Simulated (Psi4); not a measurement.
# AlSi2H5O (SMILES [SiH3][Al]1[O][SiH2]1) at wB97X-V/6-31G(d) (spherical functions)

What is the energy change on altering one bond length of AlSi2H5O at wB97X-V/6-31G* (spherical functions)? 

The calculation is run with Psi4 1.11.

1 further run of the same task is left out (set aside as unsound or not needed).

## (1) The structure to begin with

The species is AlSi2H5O (9 atoms), meant as a singlet with charge 0. As SMILES, `[SiH3][Al]1[O][SiH2]1`. Geometry: relaxed at PBE0-D4/def2-TZVP.

Bond lengths: Si1–Al2 2.450 Å, Al2–O3 1.745 Å, Al2–Si4 2.280 Å, O3–Si4 1.688 Å, Si1–H5 1.488 Å, Si1–H6 1.489 Å, Si1–H7 1.487 Å, Si4–H8 1.490 Å, Si4–H9 1.490 Å. Some angles: Si1–Al2–O3 129.7°, Si1–Al2–Si4 177.0°, O3–Al2–Si4 47.3°, Al2–O3–Si4 83.2°, Al2–Si4–O3 49.5°, Al2–Si1–H5 109.6°, Al2–Si1–H6 109.4°, Al2–Si1–H7 111.5°, Al2–Si4–H8 126.2°, Al2–Si4–H9 126.3°.

## (2) A single-point energy at wB97X-V/6-31G(d) (spherical functions)

job.py

```python
import psi4

psi4.set_memory(2200000000)
psi4.set_num_threads(1)
psi4.core.set_output_file('output.dat', False)

geom = psi4.geometry("""
Si    -0.652900     1.717100    -1.334700
Al    -0.124900    -0.148900     0.162800
O      1.392700    -0.965300     0.434300
Si     0.478600    -1.877700     1.520900
H     -1.763800     1.326700    -2.244900
H     -1.100100     2.886400    -0.529300
H      0.526500     2.112800    -2.150200
H      0.403300    -3.327600     1.187000
H      0.929000    -1.770000     2.936900
units angstrom
symmetry c1
""")

psi4.set_options({
    'basis': '6-31G*',
    'puream': True,
    'e_convergence': 1e-09,
    'd_convergence': 1e-08,
    'scf_type': 'pk',
    'dft_radial_points': 99,
    'dft_spherical_points': 590,
})

result, w = psi4.energy("wb97x-v", return_wfn=True)
print(f'wb97x-v energy: {result:.10f} Eh')
```

Command:

```sh
$ python job.py
```

output.dat:

```text
=> Loading Basis Set <=

    Name: 6-31G*
    Role: ORBITAL
    Keyword: BASIS

         ---------------------------------------------------------
                                   SCF
                              RKS Reference
                        1 Threads,   2098 MiB Core
         ---------------------------------------------------------

  ==> Geometry <==

    Molecular point group: c1
    Full point group: C1

    Geometry (in Angstrom), charge = 0, multiplicity = 1:

       Center              X                  Y                   Z               Mass
    ------------   -----------------  -----------------  -----------------  -----------------
         SI          -0.778098147384     1.935554836025    -1.486107249857    27.976926534650
         AL          -0.250098147384     0.069554836025     0.011392750143    26.981538530000
         O            1.267501852616    -0.746845163975     0.282892750143    15.994914619570
         SI           0.353401852616    -1.659245163975     1.369492750143    27.976926534650
         H           -1.888998147384     1.545154836025    -2.396307249857     1.007825032230
         H           -1.225298147384     3.104854836025    -0.680707249857     1.007825032230
         H            0.401301852616     2.331254836025    -2.301607249857     1.007825032230
         H            0.278101852616    -3.109145163975     1.035592750143     1.007825032230
         H            0.803801852616    -1.551545163975     2.785492750143     1.007825032230

  Running in c1 symmetry.

  Rotational constants: A =      0.57060  B =      0.04358  C =      0.04166 [cm^-1]
  Rotational constants: A =  17106.28096  B =   1306.56226  C =   1248.86075 [MHz]
  Nuclear repulsion =  235.013438799962699

  Charge       = 0
  Multiplicity = 1
  Electrons    = 54
  Nalpha       = 27
  Nbeta        = 27

  ==> Algorithm <==

  SCF Algorithm Type is PK.
  DIIS enabled.
  MOM disabled.
  Fractional occupation disabled.
  Guess Type is SAD.
  Energy threshold   = 1.00e-09
  Density threshold  = 1.00e-08
  Integral threshold = 1.00e-12

  ==> Primary Basis <==

  Basis Set: 6-31G*
    Blend: 6-31G*
    Number of shells: 40
    Number of basis functions: 78
    Number of Cartesian functions: 82
    Spherical Harmonics?: true
    Max angular momentum: 2

  ==> DFT Potential <==

   => LibXC <=

    Version 7.1.2

   => Composite Functional: WB97X-V <=

    wB97X-V Hyb-GGA Exchange-Correlation Functional

    Deriv               =              1
    GGA                 =           TRUE
    Meta                =          FALSE

    Exchange Hybrid     =           TRUE
    MP2 Hybrid          =          FALSE

   => Exchange-Correlation Functionals <=

    1.0000   wB97X-V range-separated functional

   => Exact (HF) Exchange <=

    0.8330            HF,LR [omega = 0.3000]
    0.1670               HF

   => LibXC Density Thresholds  <==

    XC_HYB_GGA_XC_WB97X_V:  1.00E-14

   => VV10 Non-Local Parameters <=

    VV10 B              =     6.0000E+00
    VV10 C              =     1.0000E-02

   => Molecular Quadrature <=

    Radial Scheme          =       TREUTLER
    Pruning Scheme         =           NONE
    Nuclear Scheme         =       TREUTLER

    Blocking Scheme        =         OCTREE
    BS radius alpha        =              1
    Pruning alpha          =              1
    Radial Points          =             99
    Spherical Points       =            590
    Total Points           =         499888
    Total Blocks           =           3589
    Max Points             =            256
    Max Functions          =             76
    Weights Tolerance      =       1.00E-15

  ==> Integral Setup <==

  Using in-core PK algorithm.
   Calculation information:
      Number of atoms:                   9
      Number of AO shells:              40
      Number of primitives:            116
      Number of atomic orbitals:        82
      Number of basis functions:        78

      Integral cutoff                 1.00e-12
      Number of threads:                 1

  Performing in-core PK
  Using 14243463 doubles for integral storage.
  We computed 272954 shell quartets total.
  Whereas there are 336610 unique shell quartets.

  Computing range-separated integrals for PK
  We computed 272954 wK shell quartets total.
  Whereas there are 336610 wK unique shell quartets.

  ==> DiskJK: Disk-Based J/K Matrices <==

    J tasked:                  Yes
    K tasked:                  Yes
    wK tasked:                 Yes
    Omega:               3.000E-01
    Memory [MiB]:              741
    Schwarz Cutoff:          1E-12

  Cached 100.0% of DFT collocation blocks in 0.812 [GiB].

  Minimum eigenvalue in the overlap matrix is 3.6163433465E-03.
  Reciprocal condition number of the overlap matrix is 8.1422658668E-04.
    Using symmetric orthogonalization.

  ==> Pre-Iterations <==

  SCF Guess: Superposition of Atomic Densities via on-the-fly atomic UHF (no occupation information).

   -------------------------
    Irrep   Nso     Nmo
   -------------------------
     A         78      78
   -------------------------
    Total      78      78
   -------------------------

  ==> Iterations <==

                        Total Energy        Delta E     RMS |[F,P]|

   @RKS iter SAD:  -898.49969227135000   -8.98500e+02   0.00000e+00
   @RKS iter   1:  -899.22301713935542   -7.23325e-01   8.87362e-03 DIIS/ADIIS
   @RKS iter   2:  -898.96777797994309    2.55239e-01   1.37464e-02 DIIS/ADIIS
   @RKS iter   3:  -899.44172476588619   -4.73947e-01   5.20825e-04 DIIS/ADIIS
   @RKS iter   4:  -899.44341409389108   -1.68933e-03   1.64606e-04 DIIS/ADIIS
   @RKS iter   5:  -899.44362880446738   -2.14711e-04   4.26237e-05 DIIS
   @RKS iter   6:  -899.44365109845762   -2.22940e-05   1.00623e-05 DIIS
   @RKS iter   7:  -899.44365255383377   -1.45538e-06   3.23521e-06 DIIS
   @RKS iter   8:  -899.44365269109517   -1.37261e-07   9.91641e-07 DIIS
   @RKS iter   9:  -899.44365271391359   -2.28184e-08   3.49750e-07 DIIS
   @RKS iter  10:  -899.44365271590402   -1.99043e-09   5.68811e-08 DIIS
   @RKS iter  11:  -899.44365271594722   -4.32010e-11   1.52928e-08 DIIS
   @RKS iter  12:  -899.44365271595029   -3.06954e-12   3.55527e-09 DIIS
  Energy and wave function converged.

  ==> Post-Iterations <==

   Electrons on quadrature grid:
      Ntotal   =   54.0000005568 ; deviation = 5.568e-07

    Orbital Energies [Eh]
    ---------------------

    Doubly Occupied:

       1A    -66.145441     2A    -66.133992     3A    -56.078508
       4A    -19.204338     5A     -5.396735     6A     -5.393460
       7A     -4.262860     8A     -3.748055     9A     -3.745626
      10A     -3.745019    11A     -3.742504    12A     -3.742428
      13A     -3.742358    14A     -2.810465    15A     -2.805364
      16A     -2.803221    17A     -1.075404    18A     -0.674727
      19A     -0.626664    20A     -0.520446    21A     -0.479241
      22A     -0.479102    23A     -0.465077    24A     -0.464559
      25A     -0.405247    26A     -0.396660    27A     -0.300902

    Virtual:

      28A      0.011221    29A      0.020378    30A      0.061271
      31A      0.128188    32A      0.132430    33A      0.149227
      34A      0.157566    35A      0.188481    36A      0.202879
      37A      0.221504    38A      0.230237    39A      0.262134
      40A      0.281666    41A      0.288924    42A      0.318803
      43A      0.326981    44A      0.362895    45A      0.370436
      46A      0.417779    47A      0.439440    48A      0.474062
      49A      0.555092    50A      0.565754    51A      0.591355
      52A      0.595279    53A      0.675996    54A      0.711254
      55A      0.713184    56A      0.732845    57A      0.780644
      58A      0.781413    59A      0.799001    60A      0.844781
      61A      0.887727    62A      0.933203    63A      0.970380
      64A      1.078251    65A      1.127426    66A      1.178846
      67A      1.217735    68A      1.256349    69A      1.259029
      70A      1.272972    71A      1.325481    72A      1.331565
      73A      1.713758    74A      2.037046    75A      2.072097
      76A      2.085288    77A      2.558649    78A      2.695835

    Final Occupation by Irrep:
              A
    DOCC [    27 ]
    NA   [    27 ]
    NB   [    27 ]

  @RKS Final Energy:  -899.44365271595029

   => Energetics <=

    Nuclear Repulsion Energy =            235.0134387999626995
    One-Electron Energy =               -1714.6118826260044443
    Two-Electron Energy =                 632.3518532976008828
    DFT Exchange-Correlation Energy =     -52.4193128076797095
    Empirical Dispersion Energy =           0.0000000000000000
    VV10 Nonlocal Energy =                  0.2222506201703482
    Total Energy =                       -899.4436527159502930

Computation Completed

Properties will be evaluated at   0.000000,   0.000000,   0.000000 [a0]

Properties computed using the SCF density matrix

 Multipole Moments:

 ------------------------------------------------------------------------------------
     Multipole            Electronic (a.u.)      Nuclear  (a.u.)        Total (a.u.)
 ------------------------------------------------------------------------------------

 L = 1.  Multiply by 2.5417464519 to convert [e a0] to [Debye]
 Dipole X            :          0.6250618           -1.3003205           -0.6752587
 Dipole Y            :         -1.7178546            2.1133963            0.3955417
 Dipole Z            :          1.3201865           -1.4718916           -0.1517051
 Magnitude           :                                                    0.7971461

 ------------------------------------------------------------------------------------

	total time  =        230 seconds =       3.83 minutes
```

The script printed:

```text
wb97x-v energy: -899.4436527160 Eh
```

Wall time 3.9 min (1 thread of Intel Xeon Platinum 8259CL at 2.50GHz (Skylake/Cascade Lake), shared host); peak memory 1.2 GiB.

[end of part 1 of 2]
